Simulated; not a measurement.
# ZrTiSe3: the cost of one run

Method: DFT PBE, scalar-relativistic, plane waves, PAW.

**1. Starting point**

The structure is cubic, space group Pm-3m (No. 221). Conventional cell: a = 4.545 Å, b = 4.545 Å, c = 4.545 Å, α = 90.00°, β = 90.00°, γ = 90.00°. Zr (site symmetry m-3m) has 12 Se at 3.21 Å in its first shell of neighbours. Ti (site symmetry m-3m) is surrounded by 6 Se at 2.27 Å. Se (site symmetry 4/mmm) is surrounded by 2 Ti at 2.27 Å and 4 Zr at 3.21 Å.

Structure file:

```
CELL_PARAMETERS angstrom
4.54462 0.00000 0.00000
0.00000 4.54462 0.00000
0.00000 0.00000 4.54462
ATOMIC_POSITIONS crystal
Zr 0.50000 0.50000 0.50000
Ti 0.00000 0.00000 0.00000
Se 0.00000 0.50000 0.00000
Se 0.00000 0.00000 0.50000
Se 0.50000 0.00000 0.00000
```

A structure generator made this guess: species swapped into a database cell of CeAlO3 (Pm-3m, No. 221), with Zr on the Ce sites, Ti on the Al sites and Se on the O sites. Lengths come from tabulated atomic sizes and are only a guess.

**2. The guess as it stands, on a coarse mesh**

input.yaml reads:

```yaml
crystal:
  lattice:
    - [4.54462432, 0.0, 0.0]
    - [0.0, 4.54462432, 0.0]
    - [0.0, 0.0, 4.54462432]
  atoms:
    - { symbol: Zr, position: [0.5, 0.5, 0.5] }
    - { symbol: Ti, position: [0.0, 0.0, 0.0], spin: 1.0 }
    - { symbol: Se, position: [0.0, 0.5, 0.0] }
    - { symbol: Se, position: [0.0, 0.0, 0.5] }
    - { symbol: Se, position: [0.5, 0.0, 0.0] }
basis:
  ecutwfc: 420
kpoints:
  mp_grid: { grid: [4, 4, 4] }
hamiltonian:
  xc: pbe
scf:
  occupations: { method: gaussian, width: 0.1 }
  lower_state_search: "off"
output:
  forces: true
  stress: true
  eigenvalues: true
  populations: true
magnetization:
  spin_polarized: true
```

Command:

```bash
dft run input.yaml --threads 1 --pin off --max-ram 2560MiB --backend cpu --events-out ev --progress --plain --runs-dir out
```

**Question.** How long does this run take on 1 thread of Intel Xeon at 2.50GHz (Skylake/Cascade Lake), shared host, and how much memory does it need?

About 20 s, with a peak of 0.46 GiB.
